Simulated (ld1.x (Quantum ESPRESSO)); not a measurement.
# Os: generating and testing a PAW potential

Aim: build the potential from the settings below, then test how well it stands in for the atom: other configurations, scattering, ghost states and the plane-wave cutoff that it needs.

The numbers are computed with ld1.x (Quantum ESPRESSO) 7.5 (PBEsol, scalar-relativistic, spin-unpolarised reference atom).

### 1 Settings

Typed settings, in words:

* element: osmium (Os, Z = 76)
* type: PAW
* frozen core: [Kr] 4d10 4f14
* valence charge: 16
* reference configuration: 5s2 5p6 5d6 6s2 6p0
* partial waves: 5s (bound): rcut 1.30, rcutus 1.40 bohr; 6s (bound): rcut 1.30, rcutus 1.40 bohr; 5p (bound): rcut 1.55, rcutus 2.05 bohr; 6p (bound, empty): rcut 1.55, rcutus 2.05 bohr; 5d (bound): rcut 1.75, rcutus 2.05 bohr; 5d channel at -0.15 Ry: rcut 1.75, rcutus 2.05 bohr
* local potential: all-electron potential smoothed inside 1.95 bohr (lloc = -1)
* core correction: not asked for
* augmentation charge: BESSEL, radius 1.00 bohr

An earlier all-electron run gives the scale for the radii.

All-electron outer shells of the reference configuration (PBEsol, scalar-relativistic, ld1.x):

| shell | level (eV) | outermost node (bohr) | outermost maximum (bohr) |
| --- | --- | --- | --- |
| 4d | -272.70 | 0.21 | 0.44 |
| 5s | -91.60 | 0.51 | 0.91 |
| 4f | -52.02 | – | 0.40 |
| 5p | -50.86 | 0.55 | 1.03 |
| 5d | -6.29 | 0.60 | 1.36 |
| 6s | -6.19 | 1.20 | 2.48 |
| 6p | -1.23 | 1.44 | 3.51 |

### 2 Generating the potential

The input, Os.in:

```
 &input
   title='Os', zed=76., rel=1, dft='PBESOL', iswitch=3,
   config='[Xe] 4f14 5d6 6s2 6p0',
   nld=3, rlderiv=2.25, eminld=-9.0, emaxld=5.0, deld=0.04
 /
 &inputp
   pseudotype=3, lpaw=.true., tm=.true., lloc=-1, rcloc=1.95,
   nlcc=.false.,
   which_augfun='BESSEL', rmatch_augfun=1.00,
   file_pseudopw='Os.UPF', file_wfcaegen='ae.wfc', file_wfcncgen='nc.wfc', file_beta='beta', file_chi='chi', file_wfcusgen='us.wfc'
 /
6
5S  1  0   2.00   0.00  1.30  1.40  0.0
6S  2  0   2.00   0.00  1.30  1.40  0.0
5P  2  1   6.00   0.00  1.55  2.05  0.0
6P  3  1   0.00   0.00  1.55  2.05  0.0
5D  3  2   6.00   0.00  1.75  2.05  0.0
5D  3  2   0.00  -0.15  1.75  2.05  0.0
 &test
   configts(1)='5s2 5p6 5d6 6s2 6p0'
 /
```

Launch:

```
$ ld1.x < Os.in > Os.out
```

The output, Os.out (without the banner and most projector matrices):

```text
     Program LD1 v.7.5
     --------------------------- All-electron run ----------------------------

     Os
     scalar relativistic calculation

     atomic number is 76.00
     dft =PBESOL   lsd =0 sic =0 latt =0  beta=0.20 tr2=1.0E-14
     Exchange-correlation= PBESOL
                           (   1   4  10   8   0   0   0)
     mesh =1275 r(mesh) =  98.91557 a.u. xmin = -7.00 dx = 0.01250
     1 Ry =  13.60569312 eV, c = 137.03599908

     n l     nl                  e(Ry)          e(Ha)          e(eV)
     1 0     1S 1( 2.00)     -5428.1758     -2714.0879    -73854.0935
     2 0     2S 1( 2.00)      -945.3856      -472.6928    -12862.6268
     2 1     2P 1( 6.00)      -823.2099      -411.6050    -11200.3415
     3 0     3S 1( 2.00)      -219.9895      -109.9948     -2993.1102
     3 1     3P 1( 6.00)      -184.1242       -92.0621     -2505.1369
     4 0     4S 1( 2.00)       -46.4009       -23.2004      -631.3158
     4 1     4P 1( 6.00)       -34.6380       -17.3190      -471.2743
     3 2     3D 1(10.00)      -144.0654       -72.0327     -1960.1092
     5 0     5S 1( 2.00)        -6.7323        -3.3662       -91.5981
     5 1     5P 1( 6.00)        -3.7382        -1.8691       -50.8611
     4 2     4D 1(10.00)       -20.0430       -10.0215      -272.6991
     4 3     4F 1(14.00)        -3.8235        -1.9118       -52.0217
     5 2     5D 1( 6.00)        -0.4620        -0.2310        -6.2855
     6 0     6S 1( 2.00)        -0.4548        -0.2274        -6.1873
     6 1     6P 1( 0.00)        -0.0906        -0.0453        -1.2329

     final scf error:  2.9E-16 reached in  29 iterations

     Etot =  -34497.821360 Ry,  -17248.910680 Ha, -469366.770842 eV

     Ekin =   38242.691081 Ry,   19121.345541 Ha,  520318.319048 eV
     Encl =  -85517.352213 Ry,  -42758.676107 Ha,-1163522.850902 eV
     Eh   =   13443.271206 Ry,    6721.635603 Ha,  182905.022594 eV
     Exc  =    -666.431434 Ry,    -333.215717 Ha,   -9067.261582 eV

     normalization and overlap integrals

     s(1S/1S) =  1.000000  <r> =   0.0177  <r2> =    0.0004  r(max) =   0.0110
     s(2S/2S) =  1.000000  <r> =   0.0749  <r2> =    0.0066  r(max) =   0.0636
     s(2P/2P) =  1.000000  <r> =   0.0673  <r2> =    0.0055  r(max) =   0.0520
     s(3S/3S) =  1.000000  <r> =   0.1939  <r2> =    0.0430  r(max) =   0.1794
     s(3P/3P) =  1.000000  <r> =   0.1946  <r2> =    0.0439  r(max) =   0.1772
     s(4S/4S) =  1.000000  <r> =   0.4319  <r2> =    0.2106  r(max) =   0.4042
     s(4P/4P) =  1.000000  <r> =   0.4596  <r2> =    0.2402  r(max) =   0.4250
     s(3D/3D) =  1.000000  <r> =   0.1762  <r2> =    0.0364  r(max) =   0.1450
     s(5S/5S) =  1.000000  <r> =   1.0056  <r2> =    1.1355  r(max) =   0.9110
     s(5P/5P) =  1.000000  <r> =   1.1694  <r2> =    1.5497  r(max) =   1.0323
     s(4D/4D) =  1.000000  <r> =   0.4891  <r2> =    0.2769  r(max) =   0.4357
     s(4F/4F) =  1.000000  <r> =   0.5566  <r2> =    0.3823  r(max) =   0.4042
     s(5D/5D) =  1.000000  <r> =   1.8164  <r2> =    3.9945  r(max) =   1.3590
     s(6S/6S) =  1.000000  <r> =   2.9655  <r2> =   10.0668  r(max) =   2.4763
     s(6P/6P) =  1.000000  <r> =   4.6432  <r2> =   25.6773  r(max) =   3.5140

     ------------------------ End of All-electron run ------------------------

     --------------------- Generating PAW atomic setup --------------------

      Generating local potential from pseudized AE potential:
      Matching radius rcloc =   1.9500

      Local pseudo, rcloc= 1.953 Estimated cut-off energy=     6.62 Ry

      Computing core charge for PAW:

       r > 0.80 : true rho core
       r < 0.80 : rho core = a sin(br)/r    a=  42.21  b=   3.32

      Integrated core pseudo-charge :  13.81
      Wfc-us  5S rcutus= 1.411  Estimated cut-off energy=    26.83 Ry
      Wfc-us  6S rcutus= 1.411  Estimated cut-off energy=    51.04 Ry
      Wfc-us  5P rcutus= 2.053  Estimated cut-off energy=    20.75 Ry
      Wfc-us  6P rcutus= 2.053  Estimated cut-off energy=    38.72 Ry
      Wfc-us  5D rcutus= 2.053  Estimated cut-off energy=    27.47 Ry
      Wfc-us  5D rcutus= 2.053  Estimated cut-off energy=    28.81 Ry

     Required augmentation: BESSEL   radius:    1.000000
     Suggested rho cutoff for augmentation:  97.95 Ry

     Estimated PAW energy = -822.743597 Ryd

     The PAW screened D coefficients
     5.79502     1.94464     0.00000     0.00000     0.00000     0.00000
     1.94464     0.60255     0.00000     0.00000     0.00000     0.00000
     0.00000     0.00000    -1.80156     0.52498     0.00000     0.00000
     0.00000     0.00000     0.52498     0.01563     0.00000     0.00000
     0.00000     0.00000     0.00000     0.00000    -0.42483    -0.25862
     0.00000     0.00000     0.00000     0.00000    -0.25862    -0.15639

     The PAW descreened D coefficients (US)
    -3.36155    -1.08140     0.00000     0.00000     0.00000     0.00000
    -1.08140    -0.42822     0.00000     0.00000     0.00000     0.00000
     0.00000     0.00000     3.70621    -1.95135     0.00000     0.00000
     0.00000     0.00000    -1.95135    -2.48742     0.00000     0.00000
     0.00000     0.00000     0.00000     0.00000     1.52217     1.01126
     0.00000     0.00000     0.00000     0.00000     1.01126     0.67041

     ------------------- End of pseudopotential generation -------------------

     [... the all-electron block is printed once more ...]


     Computing logarithmic derivative in   2.25474
     Message from routine run_pseudo:
     Warning: convergence not achieved
     Computing logarithmic derivative in   2.25474
     Computing the partial wave expansion
     R is outside the sphere for l=    0 j= 0.00
     R is outside the sphere for l=    0 j= 0.00
     R is outside the sphere for l=    1 j= 0.00
     R is outside the sphere for l=    1 j= 0.00
     R is outside the sphere for l=    2 j= 0.00
     R is outside the sphere for l=    2 j= 0.00

     ---------------------- Testing the pseudopotential ----------------------

     Os
     scalar relativistic calculation

     atomic number is 76.00   valence charge is 16.00
     dft = SLA  PW   PSX  PSC   lsd =0 sic =0 latt =0  beta=0.20 tr2=1.0E-14
     mesh =1275 r(mesh) =  98.91557 xmin = -7.00 dx = 0.01250

     n l     nl             e AE (Ry)        e PS (Ry)    De AE-PS (Ry)
     1 0     5S   1( 2.00)       -6.73233       -6.73224       -0.00010
     2 1     5P   1( 6.00)       -3.73822       -3.73818       -0.00004
     3 2     5D   1( 6.00)       -0.46198       -0.46194       -0.00003
     2 0     6S   1( 2.00)       -0.45476       -0.45472       -0.00003
     3 1     6P   1( 0.00)       -0.09062       -0.09060       -0.00002

     eps = 5.6E-13  iter =201

     Etot =  -34497.821360 Ry,  -17248.910680 Ha, -469366.770842 eV
     Etotps =  -822.743395 Ry,    -411.371698 Ha,  -11193.994152 eV

     Ekin =     327.897730 Ry,     163.948865 Ha,    4461.275892 eV
     Encl =    -633.352367 Ry,    -316.676184 Ha,   -8617.197951 eV
     Ehrt =     149.142803 Ry,      74.571401 Ha,    2029.191207 eV
     Ecxc =    -666.431561 Ry,    -333.215780 Ha,   -9067.263300 eV

     ---------------------- End of pseudopotential test ----------------------
```

Wall time 29 s (1 thread, shared host). This counts the later configuration tests of the new file too.

Partial waves on a coarse radial grid (AE all-electron, PS pseudo):

```
r (bohr)    5s AE   5s PS
   0.103   0.2286  0.3648
   0.205   0.1151  0.7023
   0.308  -0.5982  0.9973
   0.410  -0.5152  1.2278
   0.513   0.0212  1.3877
   0.615   0.5667  1.4709
   0.718   0.9506  1.4829
   0.820   1.1444  1.4330
   0.923   1.1922  1.3347
   1.025   1.1422  1.2058
   1.128   1.0366  1.0601
   1.230   0.9078  0.9138
   1.332   0.7745  0.7751
   1.435   0.6469  0.6469
   1.538   0.5323  0.5323
   1.640   0.4338  0.4338
   1.743   0.3496  0.3496
   1.845   0.2805  0.2805
   1.948   0.2231  0.2231
   2.050   0.1770  0.1770
   2.153   0.1397  0.1397
   2.255   0.1101  0.1101
   2.358   0.0863  0.0863
   2.460   0.0677  0.0677
   2.562   0.0529  0.0529
   2.665   0.0412  0.0412
```

(Continued in part 2 of 2.)
